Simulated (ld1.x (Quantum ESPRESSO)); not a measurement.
# I: generating and testing a TM potential

Do these settings give a usable potential? It is generated, then checked for transferability, scattering, ghosts and hardness.

The numbers are computed with ld1.x (Quantum ESPRESSO) 7.5 (PBEsol, scalar-relativistic, spin-unpolarised reference atom).

### Step 1. The design

The settings as typed:

```
element                        : iodine (I, Z = 53)
type                           : norm-conserving Troullier–Martins (Kleinman–Bylander form)
frozen core                    : [Ar] 3d10
valence charge                 : 25
reference configuration        : 4s2 4p6 4d10 5s2 5p5
partial waves                  : 4p (bound): rc 1.05 bohr; 4d (bound): rc 0.90 bohr; 4s (bound): rc 0.75 bohr
occupied shells without a wave : 5p, 5s
local potential                : the s channel
core correction                : Bessel-smoothed model core, default radius (core density twice the valence density)
```

The outer shells as boxes (Hund's rule for the drawing; the calculation is spin-unpolarised):

```
[Ar] core
3d [↑↓][↑↓][↑↓][↑↓][↑↓]
4s [↑↓]
4p [↑↓][↑↓][↑↓]
4d [↑↓][↑↓][↑↓][↑↓][↑↓]
5s [↑↓]
5p [↑↓][↑↓][↑ ]
```

### Step 2. The generation run

Contents of I.in:

```
 &input
   title='I', zed=53., rel=1, dft='PBESOL', iswitch=3,
   config='[Kr] 4d10 5s2 5p5',
   nld=3, rlderiv=1.15, eminld=-15.0, emaxld=5.0, deld=0.04
 /
 &inputp
   pseudotype=2, tm=.true., lloc=0,
   nlcc=.true., new_core_ps=.true.,
   file_pseudopw='I.UPF', file_wfcaegen='ae.wfc', file_wfcncgen='nc.wfc', file_beta='beta', file_chi='chi'
 /
3
4P  2  1   6.00   0.00  1.05  1.05  0.0
4D  3  2  10.00   0.00  0.90  0.90  0.0
4S  1  0   2.00   0.00  0.75  0.75  0.0
 &test
   configts(1)='4s2 4p6 4d10 5s2 5p5'
 /
```

Launch:

```sh
$ ld1.x < I.in > I.out
```

What the program wrote to I.out (without the banner and most projector matrices):

```text
     Program LD1 v.7.5
     --------------------------- All-electron run ----------------------------

     I
     scalar relativistic calculation

     atomic number is 53.00
     dft =PBESOL   lsd =0 sic =0 latt =0  beta=0.20 tr2=1.0E-14
     Exchange-correlation= PBESOL
                           (   1   4  10   8   0   0   0)
     mesh =1247 r(mesh) =  99.95380 a.u. xmin = -7.00 dx = 0.01250
     1 Ry =  13.60569312 eV, c = 137.03599908

     n l     nl                  e(Ry)          e(Ha)          e(eV)
     1 0     1S 1( 2.00)     -2423.1522     -1211.5761    -32968.6655
     2 0     2S 1( 2.00)      -374.4034      -187.2017     -5094.0174
     2 1     2P 1( 6.00)      -336.0910      -168.0455     -4572.7508
     3 0     3S 1( 2.00)       -75.5480       -37.7740     -1027.8832
     3 1     3P 1( 6.00)       -63.1349       -31.5674      -858.9936
     4 0     4S 1( 2.00)       -13.2540        -6.6270      -180.3301
     4 1     4P 1( 6.00)        -9.3621        -4.6811      -127.3785
     3 2     3D 1(10.00)       -44.5332       -22.2666      -605.9049
     4 2     4D 1(10.00)        -3.6904        -1.8452       -50.2098
     5 0     5S 1( 2.00)        -1.2824        -0.6412       -17.4481
     5 1     5P 1( 5.00)        -0.5217        -0.2608        -7.0974

     final scf error:  6.9E-15 reached in  24 iterations

     Etot =  -14226.855743 Ry,   -7113.427871 Ha, -193566.233338 eV

     Ekin =   14932.528507 Ry,    7466.264254 Ha,  203167.400422 eV
     Encl =  -34430.723132 Ry,  -17215.361566 Ha, -468453.852935 eV
     Eh   =    5627.370299 Ry,    2813.685150 Ha,   76564.273384 eV
     Exc  =    -356.031418 Ry,    -178.015709 Ha,   -4844.054210 eV

     normalization and overlap integrals

     s(1S/1S) =  1.000000  <r> =   0.0272  <r2> =    0.0010  r(max) =   0.0175
     s(2S/2S) =  1.000000  <r> =   0.1172  <r2> =    0.0162  r(max) =   0.0995
     s(2P/2P) =  1.000000  <r> =   0.1025  <r2> =    0.0128  r(max) =   0.0794
     s(3S/3S) =  1.000000  <r> =   0.3143  <r2> =    0.1129  r(max) =   0.2843
     s(3P/3P) =  1.000000  <r> =   0.3123  <r2> =    0.1131  r(max) =   0.2807
     s(4S/4S) =  1.000000  <r> =   0.7401  <r2> =    0.6189  r(max) =   0.6820
     s(4P/4P) =  1.000000  <r> =   0.7922  <r2> =    0.7153  r(max) =   0.7169
     s(3D/3D) =  1.000000  <r> =   0.2887  <r2> =    0.0986  r(max) =   0.2327
     s(4D/4D) =  1.000000  <r> =   0.9219  <r2> =    0.9959  r(max) =   0.7825
     s(5S/5S) =  1.000000  <r> =   1.9635  <r2> =    4.3733  r(max) =   1.6984
     s(5P/5P) =  1.000000  <r> =   2.4695  <r2> =    7.0537  r(max) =   2.0233

     ------------------------ End of All-electron run ------------------------

     --------------------- Generating NC pseudopotential ---------------------

      Generating local pot.: lloc=0, matching radius rcloc =   0.7500

      Computing core charge for nlcc:

       r > 0.49 : true rho core
      Core charge pseudized with two Bessel functions
      Integrated core pseudo-charge :  25.00

      Wfc   4P  rcut= 1.056  Using Troullier-Martins method

      Wfc   4D  rcut= 0.909  Using Troullier-Martins method

     ------------------- End of pseudopotential generation -------------------

     [... the all-electron block is printed once more ...]


     Computing logarithmic derivative in   1.14566
     Computing logarithmic derivative in   1.14566
     Computing the partial wave expansion
       no projector for channel:   0
     R is outside the sphere for l=    1 j= 0.00
     R is outside the sphere for l=    2 j= 0.00

     ---------------------- Testing the pseudopotential ----------------------

     I
     scalar relativistic calculation

     atomic number is 53.00   valence charge is 25.00
     dft =PBESOL   lsd =0 sic =0 latt =0  beta=0.20 tr2=1.0E-14
     mesh =1247 r(mesh) =  99.95380 xmin = -7.00 dx = 0.01250

     n l     nl             e AE (Ry)        e PS (Ry)    De AE-PS (Ry)
     1 0     4S   1( 2.00)      -13.25402      -13.25451        0.00050
     2 1     4P   1( 6.00)       -9.36215       -9.36222        0.00008
     3 2     4D   1(10.00)       -3.69035       -3.69038        0.00003
     2 0     5S   1( 2.00)       -1.28241       -1.31053        0.02811  !
     3 1     5P   1( 5.00)       -0.52165       -0.54467        0.02302  !

     eps = 9.2E-15  iter = 16

     Etot =  -14226.855743 Ry,   -7113.427871 Ha, -193566.233338 eV
     Etotps =  -707.343753 Ry,    -353.671877 Ha,   -9623.902038 eV

     Ekin =     217.939231 Ry,     108.969616 Ha,    2965.214302 eV
     Encl =   -1218.668449 Ry,    -609.334224 Ha,  -16580.828935 eV
     Ehrt =     484.940498 Ry,     242.470249 Ha,    6597.951597 eV
     Ecxc =    -161.007043 Ry,     -80.503521 Ha,   -2190.612412 eV
     (Ecc =    -108.549871 Ry,     -54.274935 Ha,   -1476.896229 eV)
     Epseu=     -30.547991 Ry,     -15.273995 Ha,    -415.626591 eV

     ---------------------- End of pseudopotential test ----------------------
```

It took 2.6 s on 1 thread, shared host. This counts the later configuration tests of the new file too.

Partial waves on a coarse radial grid (AE all-electron, PS pseudo):

```csv
r (bohr),4s AE,4s PS,4p AE,4p PS
0.053,0.3487,0.0463,0.4796,0.0146
0.105,0.3678,0.0961,0.1743,0.0567
0.158,-0.2907,0.1564,-0.4011,0.1265
0.210,-0.7243,0.2303,-0.7049,0.2189
0.262,-0.7467,0.3245,-0.6777,0.3319
0.315,-0.4602,0.4465,-0.4151,0.4638
0.368,-0.0315,0.5969,-0.0438,0.6069
0.420,0.4009,0.7680,0.3322,0.7516
0.473,0.7796,0.9534,0.6704,0.8954
0.525,1.0598,1.1249,0.9328,1.0245
0.578,1.2473,1.2639,1.1223,1.1348
0.630,1.3447,1.3471,1.2369,1.2148
0.683,1.3723,1.3724,1.2918,1.2623
0.735,1.3463,1.3463,1.2971,1.2737
0.788,1.2817,1.2817,1.2653,1.2516
0.840,1.1948,1.1948,1.2085,1.2023
0.893,1.0927,1.0927,1.1335,1.1316
0.945,0.9871,0.9871,1.0501,1.0498
0.998,0.8798,0.8798,0.9606,0.9606
1.050,0.7786,0.7786,0.8723,0.8723
1.102,0.6836,0.6836,0.7862,0.7862
1.155,0.5947,0.5947,0.7026,0.7026
1.208,0.5145,0.5145,0.6245,0.6245
1.260,0.4441,0.4441,0.5538,0.5538
1.313,0.3808,0.3808,0.4880,0.4880
1.365,0.3262,0.3262,0.4296,0.4296
```

### Step 3. Transferability test

Contents of I.test.in:

```
 &input
   title='I', zed=53., rel=1, dft='PBESOL', iswitch=2,
   config='[Kr] 4d10 5s2 5p5'
 /
 &test
   file_pseudo='I.UPF', nconf=8,
   configts(1)='4s2 4p6 4d10 5s2 5p5',
   configts(2)='4s2 4p6 4d10 5s2 5p4',
   configts(3)='4s2 4p6 4d10 5s2 5p3',
   configts(4)='4s2 4p6 4d10 5s2 5p2',
   configts(5)='4s2 4p6 4d10 5s2 5p1',
   configts(6)='4s2 4p6 4d9 5s2 5p5',
   configts(7)='4s2 4p5 4d10 5s2 5p5',
   configts(8)='4s2 4p6 4d9 5s2 5p6'
 /
```

Launch:

```sh
$ ld1.x < I.test.in > I.test.out
```

I.test.out, the pseudopotential blocks:

```text
     ---------------------- Testing the pseudopotential ----------------------

     I
     scalar relativistic calculation

     atomic number is 53.00   valence charge is 25.00
     dft =PBESOL   lsd =0 sic =0 latt =0  beta=0.20 tr2=1.0E-14
     mesh =1247 r(mesh) =  99.95380 xmin = -7.00 dx = 0.01250

     n l     nl             e AE (Ry)        e PS (Ry)    De AE-PS (Ry)
     1 0     4S   1( 2.00)      -13.25402      -13.25451        0.00050
     2 1     4P   1( 6.00)       -9.36215       -9.36222        0.00008
     3 2     4D   1(10.00)       -3.69035       -3.69038        0.00003
     2 0     5S   1( 2.00)       -1.28241       -1.31053        0.02811  !
     3 1     5P   1( 5.00)       -0.52165       -0.54467        0.02302  !

     eps = 9.3E-15  iter = 16

     Etot =  -14226.855743 Ry,   -7113.427871 Ha, -193566.233339 eV
     Etotps =  -707.343753 Ry,    -353.671877 Ha,   -9623.902038 eV

     Ekin =     217.939231 Ry,     108.969616 Ha,    2965.214302 eV
     Encl =   -1218.668449 Ry,    -609.334224 Ha,  -16580.828935 eV
     Ehrt =     484.940498 Ry,     242.470249 Ha,    6597.951597 eV
     Ecxc =    -161.007043 Ry,     -80.503521 Ha,   -2190.612412 eV
     (Ecc =    -108.549871 Ry,     -54.274935 Ha,   -1476.896229 eV)
     Epseu=     -30.547991 Ry,     -15.273995 Ha,    -415.626591 eV

     ---------------------- End of pseudopotential test ----------------------

     ---------------------- Testing the pseudopotential ----------------------

     I
     [...]
     n l     nl             e AE (Ry)        e PS (Ry)    De AE-PS (Ry)
     1 0     4S   1( 2.00)      -13.95803      -13.98408        0.02605  !
     2 1     4P   1( 6.00)      -10.06570      -10.09105        0.02535  !
     3 2     4D   1(10.00)       -4.39184       -4.41634        0.02450  !
     2 0     5S   1( 2.00)       -1.93353       -1.98663        0.05310  !
     3 1     5P   1( 4.00)       -1.13018       -1.18145        0.05127  !

     eps = 2.6E-15  iter = 16

     Etot =  -14226.036179 Ry,   -7113.018090 Ha, -193555.082609 eV
     Etotps =  -706.487051 Ry,    -353.243526 Ha,   -9612.246014 eV
     dEtot_ae =       0.819563 Ry
     dEtot_ps =       0.856702 Ry,   Delta E=      -0.037138 Ry

     [...]
     ---------------------- End of pseudopotential test ----------------------

     ---------------------- Testing the pseudopotential ----------------------

     I
     [...]
     n l     nl             e AE (Ry)        e PS (Ry)    De AE-PS (Ry)
     1 0     4S   1( 2.00)      -14.75522      -14.80599        0.05077  !
     2 1     4P   1( 6.00)      -10.86195      -10.91164        0.04969  !
     3 2     4D   1(10.00)       -5.18416       -5.23197        0.04781  !
     2 0     5S   1( 2.00)       -2.65186       -2.73191        0.08005  !
     3 1     5P   1( 3.00)       -1.80279       -1.88550        0.08270  !

     eps = 6.1E-15  iter = 17

     Etot =  -14224.574753 Ry,   -7112.287377 Ha, -193535.198896 eV
     Etotps =  -704.958542 Ry,    -352.479271 Ha,   -9591.449581 eV
     dEtot_ae =       2.280989 Ry
     dEtot_ps =       2.385212 Ry,   Delta E=      -0.104222 Ry

     [...]
     ---------------------- End of pseudopotential test ----------------------

     ---------------------- Testing the pseudopotential ----------------------

     I
     [...]
     n l     nl             e AE (Ry)        e PS (Ry)    De AE-PS (Ry)
     1 0     4S   1( 2.00)      -15.62987      -15.70507        0.07519  !
     2 1     4P   1( 6.00)      -11.73508      -11.80872        0.07364  !
     3 2     4D   1(10.00)       -6.05132       -6.12185        0.07053  !
     2 0     5S   1( 2.00)       -3.42221       -3.53267        0.11046  !
     3 1     5P   1( 2.00)       -2.52540       -2.64432        0.11891  !

     eps = 6.0E-15  iter = 12

     Etot =  -14222.414945 Ry,   -7111.207473 Ha, -193505.813214 eV
     Etotps =  -702.697823 Ry,    -351.348911 Ha,   -9560.690938 eV
     dEtot_ae =       4.440797 Ry
     dEtot_ps =       4.645930 Ry,   Delta E=      -0.205133 Ry

     [...]
     ---------------------- End of pseudopotential test ----------------------

     ---------------------- Testing the pseudopotential ----------------------

     I
     [...]
     n l     nl             e AE (Ry)        e PS (Ry)    De AE-PS (Ry)
     1 0     4S   1( 2.00)      -16.57210      -16.67222        0.10012  !
     2 1     4P   1( 6.00)      -12.67514      -12.77312        0.09799  !
     3 2     4D   1(10.00)       -6.98315       -7.07666        0.09352  !
     2 0     5S   1( 2.00)       -4.23395       -4.38071        0.14677  !
     3 1     5P   1( 1.00)       -3.28763       -3.45031        0.16268  !

     eps = 4.0E-15  iter = 15

     Etot =  -14219.512137 Ry,   -7109.756068 Ha, -193466.318488 eV
     Etotps =  -699.654189 Ry,    -349.827095 Ha,   -9519.280191 eV
     dEtot_ae =       7.343606 Ry
     dEtot_ps =       7.689564 Ry,   Delta E=      -0.345958 Ry

     [...]
     ---------------------- End of pseudopotential test ----------------------

     ---------------------- Testing the pseudopotential ----------------------

     I
     [...]
     n l     nl             e AE (Ry)        e PS (Ry)    De AE-PS (Ry)
     1 0     4S   1( 2.00)      -14.54085      -14.53844       -0.00242
     2 1     4P   1( 6.00)      -10.62300      -10.62249       -0.00051
     3 2     4D   1( 9.00)       -4.89000       -4.89154        0.00155
     2 0     5S   1( 2.00)       -2.09185       -2.13526        0.04341  !
     3 1     5P   1( 5.00)       -1.23507       -1.28107        0.04601  !

     eps = 1.5E-15  iter = 12

     Etot =  -14222.579334 Ry,   -7111.289667 Ha, -193508.049836 eV
     Etotps =  -703.064008 Ry,    -351.532004 Ha,   -9565.673141 eV
     dEtot_ae =       4.276409 Ry
     dEtot_ps =       4.279745 Ry,   Delta E=      -0.003336 Ry

     [...]
     ---------------------- End of pseudopotential test ----------------------

     ---------------------- Testing the pseudopotential ----------------------

     I
     [...]
     n l     nl             e AE (Ry)        e PS (Ry)    De AE-PS (Ry)
     1 0     4S   1( 2.00)      -14.62297      -14.61901       -0.00396
     2 1     4P   1( 5.00)      -10.69816      -10.69633       -0.00183
     3 2     4D   1(10.00)       -4.95070       -4.95008       -0.00062
     2 0     5S   1( 2.00)       -2.09862       -2.14186        0.04325  !
     3 1     5P   1( 5.00)       -1.23804       -1.28498        0.04694  !

     eps = 2.5E-15  iter = 12

     Etot =  -14216.844256 Ry,   -7108.422128 Ha, -193430.020124 eV
     Etotps =  -697.325370 Ry,    -348.662685 Ha,   -9487.594996 eV
     dEtot_ae =      10.011487 Ry
     dEtot_ps =      10.018383 Ry,   Delta E=      -0.006896 Ry

     [...]
     ---------------------- End of pseudopotential test ----------------------

     ---------------------- Testing the pseudopotential ----------------------

     I
     [...]
     n l     nl             e AE (Ry)        e PS (Ry)    De AE-PS (Ry)
     1 0     4S   1( 2.00)      -13.81194      -13.78690       -0.02503  !
     2 1     4P   1( 6.00)       -9.89467       -9.87180       -0.02287  !
     3 2     4D   1( 9.00)       -4.16384       -4.14383       -0.02001  !
     2 0     5S   1( 2.00)       -1.41603       -1.43770        0.02168  !
     3 1     5P   1( 6.00)       -0.59924       -0.62050        0.02126  !

     eps = 7.1E-15  iter = 14

     Etot =  -14223.490447 Ry,   -7111.745223 Ha, -193520.446154 eV
     Etotps =  -704.008829 Ry,    -352.004415 Ha,   -9578.528084 eV
     dEtot_ae =       3.365296 Ry
     dEtot_ps =       3.334924 Ry,   Delta E=       0.030372 Ry

     [...]
     ---------------------- End of pseudopotential test ----------------------
```

The tests as a table, with energies relative to 4s2 4p6 4d10 5s2 5p5. The frozen-core shift comes from a second all-electron run, not shown, with the core orbitals held at their reference shape; it is that run's ΔE less the relaxed one.

| valence configuration | charge | ΔE all-electron (eV) | error AE − PS (meV) | frozen-core shift (meV) |
| --- | --- | --- | --- | --- |
| 4s2 4p6 4d10 5s2 5p4 | +1 | 11.151 | -505 | +1.9 |
| 4s2 4p6 4d10 5s2 5p3 | +2 | 31.034 | -1418 | +5.3 |
| 4s2 4p6 4d10 5s2 5p2 | +3 | 60.420 | -2791 | +10 |
| 4s2 4p6 4d10 5s2 5p1 | +4 | 99.915 | -4707 | +18 |
| 4s2 4p6 4d9 5s2 5p5 | +1 | 58.184 | -45 | -2.5 |
| 4s2 4p5 4d10 5s2 5p5 | +1 | 136.213 | -94 | +59 |
| 4s2 4p6 4d9 5s2 5p6 | 0 | 45.787 | +413 | -4.8 |

### Step 4. Logarithmic derivatives

Taken from the files of the generation run. The phase is arctan(r·u′/u) with u = r·R, unwrapped, with energies in Ry. A pole is an energy at which the radial function vanishes at the test radius. The pseudo phase is shifted by a multiple of π to meet the all-electron one at the reference energy. Levels narrower than the energy grid can be missing from the poles. The last column is the largest difference on the grid between −1 and +1 Ry.

| channel | radius (bohr) | reference (Ry) | poles AE | poles PS | window around the reference with phases within 0.05 rad (Ry) | largest difference near zero (rad) |
| --- | --- | --- | --- | --- | --- | --- |
| s | 1.15 | -13.25 | -10.66 | -10.67 | below 3.2 | 0.021 |
| p | 1.15 | -9.36 | -5.96 | -6.00 | below 3.7 | 0.019 |
| d | 1.15 | -3.69 | 1.04 | 0.99 | the whole range | 0.002 |

Phases (rad) along the scan:

```csv
E (Ry),s AE,s PS,d AE,d PS
-15.00,-0.050,-0.056,1.288,1.288
-14.04,-0.930,-0.931,1.271,1.270
-13.08,-1.296,-1.296,1.251,1.250
-12.12,-1.454,-1.454,1.226,1.225
-11.16,-1.540,-1.540,1.194,1.192
-10.20,-1.595,-1.596,1.151,1.150
-9.24,-1.635,-1.636,1.092,1.090
-8.28,-1.667,-1.668,1.003,1.001
-7.32,-1.693,-1.695,0.858,0.855
-6.36,-1.717,-1.720,0.589,0.585
-5.40,-1.740,-1.743,0.071,0.068
-4.44,-1.762,-1.766,-0.604,-0.605
-3.48,-1.784,-1.790,-1.044,-1.044
-2.52,-1.808,-1.815,-1.270,-1.271
-1.56,-1.833,-1.843,-1.398,-1.399
-0.60,-1.862,-1.875,-1.480,-1.482
0.36,-1.895,-1.913,-1.538,-1.540
1.32,-1.935,-1.959,-1.583,-1.585
2.28,-1.982,-2.016,-1.619,-1.622
3.24,-2.042,-2.092,-1.650,-1.654
4.20,-2.121,-2.196,-1.678,-1.683
```

### Step 5. Plane-wave convergence, by spherical Bessel functions

A separate test, outside the generator: the pseudo-atom's Hamiltonian at the reference potential is diagonalised in spherical Bessel functions j_l(qr) that vanish at 20 bohr, with q² up to the cutoff.

All-electron valence levels (Ry): 4p -9.3621, 5p -0.5216, 4d -3.6904, 4s -13.2540, 5s -1.2824. The lowest levels of each channel (Ry) by cutoff; the last column sums, over occupied levels, occupation times the distance from the level at 400 Ry. A positive value at high cutoff is not a bound level.

```csv
cutoff (Ry),p #1,p #2,d #1,s #1,s #2,f #1,Σ f·Δε (mRy)
8,-3.9843,-0.0677,-0.1493,-10.2604,-0.7187,0.1157,77235.0
18,-7.6115,-0.2983,-1.1576,-10.9129,-0.9597,0.1157,42447.8
35,-9.2383,-0.5093,-2.5683,-11.7238,-1.0319,0.1157,15758.8
55,-9.3185,-0.5429,-3.3937,-12.8136,-1.2074,0.1157,4326.0
90,-9.3490,-0.5442,-3.6676,-13.1522,-1.2949,0.1157,545.2
140,-9.3605,-0.5443,-3.6902,-13.1906,-1.2995,0.1157,164.0
230,-9.3622,-0.5445,-3.6904,-13.2508,-1.3099,0.1157,9.7
400,-9.3622,-0.5446,-3.6904,-13.2543,-1.3105,0.1157,0.0
```

The sum stays within 10 mRy from 230 Ry and within 1 mRy only somewhere over 300 Ry. The sum leaves out empty levels, which can need more. Ghost test: no level below the all-electron spectrum of its channel (p, d, s, f tested).

### Step 6. What came out

| quantity | value |
| --- | --- |
| cutoffs for 10 and 1 mRy, occupied levels | 230 Ry and over 300 Ry |
| bound ghosts | none found |
| largest miss of a reference level | 382 meV (5s) |
| largest test error (AE − PS) | -4707 meV, for 4s2 4p6 4d10 5s2 5p1 |
| largest phase difference near zero energy, channels read | 0.021 rad |

In words: Already in the reference configuration the 5s level is off by 382 meV; it has no partial wave or projector of its own. By total energies transferability is poor: the largest error is 4707 meV on 99.9 eV, for 4s2 4p6 4d10 5s2 5p1. That test lies far up in energy; among those under 40 eV, nearer to bonding, the largest error is 1418 meV. Freezing the core alone would shift it much less, so the error comes from the pseudisation. It counts as very hard, with 230 Ry needed at the looser tolerance. The tighter tolerance needs over 300 Ry, and converged work needs a cutoff nearer that. The slowest occupied level is 4s: taken alone it needs over 300 Ry to come within 1 mRy, against 230 Ry for 5s. No bound ghost shows below the valence levels. Near zero energy the phases of the channels with partial waves agree within 0.021 rad. All of this concerns the isolated atom, not yet a solid.
